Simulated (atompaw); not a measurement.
# A PAW (atompaw) potential for lutetium, from input to tests

Task: generate the file, and judge it by its logarithmic derivatives, its ghosts and its cutoff.

The numbers are computed with atompaw 4.2.0.5 (PBE, scalar-relativistic, spin-unpolarised reference atom).

## 1. The design

Typed settings, in words:

```
element                 : lutetium (Lu, Z = 71)
type                    : PAW
frozen core             : [Kr] 4d10
valence charge          : 25
reference configuration : 4f14 5s2 5p6 5d1 6s2 6p0
partial waves           : 5s (bound): rc 1.45 bohr; 6s (bound): rc 3.00 bohr; 5p (bound): rc 1.75 bohr; 6p (bound, empty): rc 3.00 bohr; 5d (bound): rc 2.10 bohr; 5d channel at 2.55 Ry: rc 2.10 bohr; 4f (bound): rc 0.75 bohr; 4f channel at 2.35 Ry: rc 0.75 bohr
local potential         : bessel scheme, radius 2.20 bohr
core correction         : smooth core density matched at 1.80 bohr
augmentation charge     : sinc compensation charge, radius 2.80 bohr; PAW radius 3.00 bohr; waves and projectors: custom rrkj gramschmidtortho
```

## 2. Generating the potential

Lu.input reads:

```
Lu 71
GGA-PBE scalarrelativistic loggrid 2001 logderivrange -6 5 276
6 6 5 4 0 0
6 1 0
5 2 1
0 0 0
c
c
c
c
v
v
c
c
c
v
v
c
c
v
v
3
3.00 2.80 2.20 1.80
n
n
y
2.55
n
y
2.35
n
custom rrkj gramschmidtortho sinc
bessel
1.45
3.00
1.75
3.00
2.10
2.10
0.75
0.75
PWSCFOUT
UPFDX 0.0125d0 UPFXMIN -7.d0 UPFZMESH 71.d0
END
```

Launch:

```
$ atompaw < Lu.input > Lu.log
```

What the program wrote to the file Lu (summary file):

```text
 Completed calculations for Lu (AE)

 Exchange-correlation type: GGA, Perdew-Burke-Ernzerhof

 Radial integration grid is logarithmic 
 r0 =   9.6007809E-05 h =   6.8165544E-03   n =      2001 rmax =   8.0000000E+01

 Scalar relativistic calculation

 AEatom converged in  32 iterations
   nz     =  71.00
   delta  =       2.024955938860E-14

 All Electron Orbital energies:         
  n  l      occupancy      energy
  1  0      2.0000000E+00 -4.6485366E+03
  2  0      2.0000000E+00 -7.9128446E+02
  3  0      2.0000000E+00 -1.7932360E+02
  4  0      2.0000000E+00 -3.5698852E+01
  5  0      2.0000000E+00 -4.4877726E+00
  6  0      2.0000000E+00 -3.4245768E-01
  2  1      6.0000000E+00 -6.9605470E+02
  3  1      6.0000000E+00 -1.5075155E+02
  4  1      6.0000000E+00 -2.6325643E+01
  5  1      6.0000000E+00 -2.3270895E+00
  6  1      0.0000000E+00 -9.8833967E-02
  3  2      1.0000000E+01 -1.1647558E+02
  4  2      1.0000000E+01 -1.4105496E+01
  5  2      1.0000000E+00 -1.2859065E-01
  4  3      1.4000000E+01 -7.0734468E-01

 Total energy
   Total                    :   -29126.68893053200372

 ---
 Completed calculations for Lu (SC)

 Exchange-correlation type: GGA, Perdew-Burke-Ernzerhof

 Radial integration grid is logarithmic 
 r0 =   9.6007809E-05 h =   6.8165544E-03   n =      2001 rmax =   8.0000000E+01

 Scalar relativistic calculation

 SCatom converged in   4 iterations
   nz     =  71.00
   delta  =       1.061667052083E-15

 Valence Electron Orbital energies:         
  n  l      occupancy      energy
   5  0      2.0000000E+00 -4.4877726E+00
   6  0      2.0000000E+00 -3.4245768E-01
   5  1      6.0000000E+00 -2.3270895E+00
   6  1      0.0000000E+00 -9.8833967E-02
   5  2      1.0000000E+00 -1.2859065E-01
   4  3      1.4000000E+01 -7.0734467E-01

 Total energy
   Total                    :   -29126.68893054749424
   Valence                  :    -1079.82641335665426

 PAW parameters: 
       lmax =            3
         rc =    3.0138951107168253     
        irc =         1520
   rc_shape =    2.8152906521206189     
    rc_vloc =    2.2026475378551784     
    rc_core =    1.8075466024889932     
   Vloc: truncated form - Vps(r)=A.sin(qr)/r for r<rc
   Projector type: RRKJ pseudization + Gram-Schmidt ortho.
   Sinc^2 compensation charge shape zeroed at   2.8153E+00

 Number of basis functions     8
 No.   n  nodes  l      Energy         Cp coeff         Occ
  1    5    4    0   -0.4487773E+01  0.1000000E+01  0.2000000E+01
  2    6    5    0   -0.3424577E+00  0.6394875E+00  0.2000000E+01
  3    5    3    1   -0.2327090E+01  0.1000000E+01  0.6000000E+01
  4    6    4    1   -0.9883397E-01  0.8954411E+00  0.0000000E+00
  5    5    2    2   -0.1285906E+00  0.1000000E+01  0.1000000E+01
  6  999    3    2    0.2550000E+01  0.1554942E+00  0.0000000E+00
  7    4    0    3   -0.7073447E+00  0.1000000E+01  0.1400000E+02
  8  999    1    3    0.2350000E+01  0.1905622E+00  0.0000000E+00

 Eigenvalues of overlap operator (in the basis of projectors):
    1        2.29770132E-01
    2        4.55149246E-01
    3        5.35917919E-01
    4        1.45607002E+00
    5        4.44679161E+00
    6        5.20953999E+00
    7        1.04492551E+01
    8        2.01859129E+02

 Orbital leakage outside PAW augmentation regions
   orb  is_core?  %out_of_sphere
   1 0    T           0.00
   2 0    T           0.00
   3 0    T          -0.00
   4 0    T           0.00
   5 0    F           0.07
   6 0    F          65.34
   2 1    T          -0.00
   3 1    T           0.00
   4 1    T           0.00
   5 1    F           0.78
   6 1    F          90.61
   3 2    T          -0.00
   4 2    T           0.00
   5 2    F          38.25
   4 3    F           0.18

 Summary of PAW energies
   Total valence energy     :  -1079.82641329871512
   Smooth energy            :    257.52292681890623
   One center               :  -1337.34934011762130
   Smooth kinetic           :    404.48902259255902
   Vloc energy              :   -138.62775431852529
   Smooth exch-corr         :    -42.23729614404734
   One-center xc            :   -558.04146848678374
```

Wall time 8.9 s (1 thread of Intel Xeon 6975P-C, shared host).

Partial waves on a coarse radial grid (AE all-electron, PS pseudo):

```csv
r (bohr),4f AE,4f PS,6s AE,6s PS
0.115,0.1863,0.0129,-0.0623,0.0215
0.231,0.7210,0.1638,-0.0155,0.0435
0.346,1.0855,0.5449,0.1548,0.0656
0.462,1.1926,0.9585,0.1133,0.0886
0.577,1.1430,1.1139,-0.0319,0.1120
0.692,1.0303,1.0312,-0.1666,0.1363
0.808,0.9012,0.9012,-0.2467,0.1617
0.923,0.7789,0.7789,-0.2677,0.1878
1.038,0.6693,0.6693,-0.2421,0.2148
1.154,0.5732,0.5732,-0.1842,0.2428
1.269,0.4915,0.4915,-0.1080,0.2713
1.385,0.4213,0.4213,-0.0222,0.3006
1.500,0.3621,0.3621,0.0645,0.3299
1.615,0.3119,0.3119,0.1480,0.3591
1.731,0.2689,0.2689,0.2262,0.3883
1.846,0.2327,0.2327,0.2960,0.4166
1.962,0.2016,0.2016,0.3580,0.4441
2.077,0.1753,0.1753,0.4109,0.4700
2.192,0.1528,0.1528,0.4556,0.4942
2.308,0.1333,0.1333,0.4929,0.5164
2.423,0.1168,0.1168,0.5228,0.5360
2.538,0.1025,0.1025,0.5463,0.5529
2.654,0.0901,0.0901,0.5641,0.5669
2.769,0.0794,0.0794,0.5767,0.5775
2.885,0.0701,0.0701,0.5847,0.5848
3.000,0.0620,0.0620,0.5885,0.5885
```

## 3. Does it scatter like the atom?

Taken from the files of the generation run. The phase is arctan(r·u′/u) with u = r·R, unwrapped, with energies in Ry. A pole is an energy at which the radial function vanishes at the test radius. The pseudo phase is shifted by a multiple of π to meet the all-electron one at the reference energy. Levels narrower than the energy grid can be missing from the poles. The last column is the largest difference on the grid between −1 and +1 Ry.

```tsv
channel	radius (bohr)	reference (Ry)	poles AE	poles PS	window around the reference with phases within 0.05 rad (Ry)	largest difference near zero (rad)
s	3.01	-0.34	-4.47, 1.54	-4.47, 1.32	below 1.8	0.023
p	3.01	-0.10	-2.26, 2.85	-2.26, 2.40	below 2.4	0.042
d	3.01	-0.13	0.44	0.44	the whole range	0.000
f	3.01	-0.71	-0.70, 3.21	-0.70, 3.21	the whole range	0.004
```

Phases (rad) along the scan:

```csv
E (Ry),p AE,p PS,s AE,s PS
-6.00,1.428,1.426,1.423,1.422
-5.52,1.421,1.419,1.415,1.414
-5.04,1.412,1.411,1.403,1.402
-4.56,1.402,1.401,1.340,1.338
-4.08,1.389,1.388,-1.744,-1.746
-3.60,1.372,1.370,-1.764,-1.766
-3.12,1.345,1.343,-1.785,-1.788
-2.64,1.264,1.261,-1.812,-1.815
-2.16,-1.685,-1.687,-1.850,-1.854
-1.68,-1.797,-1.799,-1.911,-1.915
-1.20,-1.860,-1.861,-2.027,-2.031
-0.72,-1.945,-1.946,-2.326,-2.329
-0.24,-2.110,-2.110,-3.391,-3.392
0.24,-2.567,-2.572,-4.297,-4.310
0.72,-3.723,-3.765,-4.552,-4.571
1.20,-4.331,-4.370,-4.662,-4.691
1.68,-4.533,-4.571,-4.729,-4.775
2.16,-4.630,-4.674,-4.782,-4.862
2.64,-4.691,-4.748,-4.835,-5.005
3.12,-4.738,-4.819,-4.898,-5.455
3.60,-4.779,-4.913,-4.996,-7.048
4.08,-4.823,-5.095,-5.205,-7.555
4.56,-4.879,-5.742,-5.912,-7.695
```

## 4. Cutoff and ghost test in a Bessel basis

This step uses the generator's waves and projectors in a separate script. Basis: spherical Bessel functions vanishing at 20 bohr, q² up to the cutoff; potential fixed at the reference.

All-electron valence levels (Ry): 5s -4.4878, 6s -0.3425, 5p -2.3271, 6p -0.0988, 5d -0.1286, 4f -0.7073. The lowest levels of each channel (Ry) by cutoff; the last column sums, over occupied levels, occupation times the distance from the level at 400 Ry. A positive value at high cutoff is not a bound level.

```csv
cutoff (Ry),s #1,s #2,p #1,p #2,d #1,f #1,Σ f·Δε (mRy)
8,-4.1786,-0.3424,-1.2193,-0.0988,-0.0609,0.0969,18585.7
25,-4.4866,-0.3425,-2.3262,-0.0988,-0.1284,0.0969,11261.0
50,-4.4876,-0.3425,-2.3270,-0.0988,-0.1286,0.0969,11253.8
100,-4.4877,-0.3425,-2.3271,-0.0988,-0.1286,0.0969,11253.2
180,-4.4877,-0.3425,-2.3271,-0.0988,-0.1286,-0.5443,2276.1
400,-4.4877,-0.3425,-2.3271,-0.0988,-0.1286,-0.7069,0.0
```

The sum stays within 10 mRy only somewhere over 300 Ry and within 1 mRy only somewhere over 300 Ry. The sum leaves out empty levels, which can need more. Ghost test: no level below the all-electron spectrum of its channel (s, p, d, f tested).

## 5. Results

```
                                                quantity                                              value
               cutoffs for 10 and 1 mRy, occupied levels                        over 300 Ry and over 300 Ry
                                            bound ghosts                                         none found
largest phase difference near zero energy, channels read                                          0.042 rad
         lowest eigenvalue of the overlap (Bessel basis)                                          0.368 (s)
        share of valence orbitals outside the PAW sphere  5s 0 %, 6s 65 %, 5p 1 %, 6p 91 %, 5d 38 %, 4f 0 %
                                                UPF file                                            written
```

What this shows: By its cutoff, over 300 Ry for the looser tolerance, it is very hard. The slowest occupied level is 4f: taken alone it needs over 300 Ry to come within 1 mRy, against 30 Ry for 5s. No bound ghost shows below the valence levels. Of the channels read, p scatters worst near zero energy, by up to 0.04 rad.
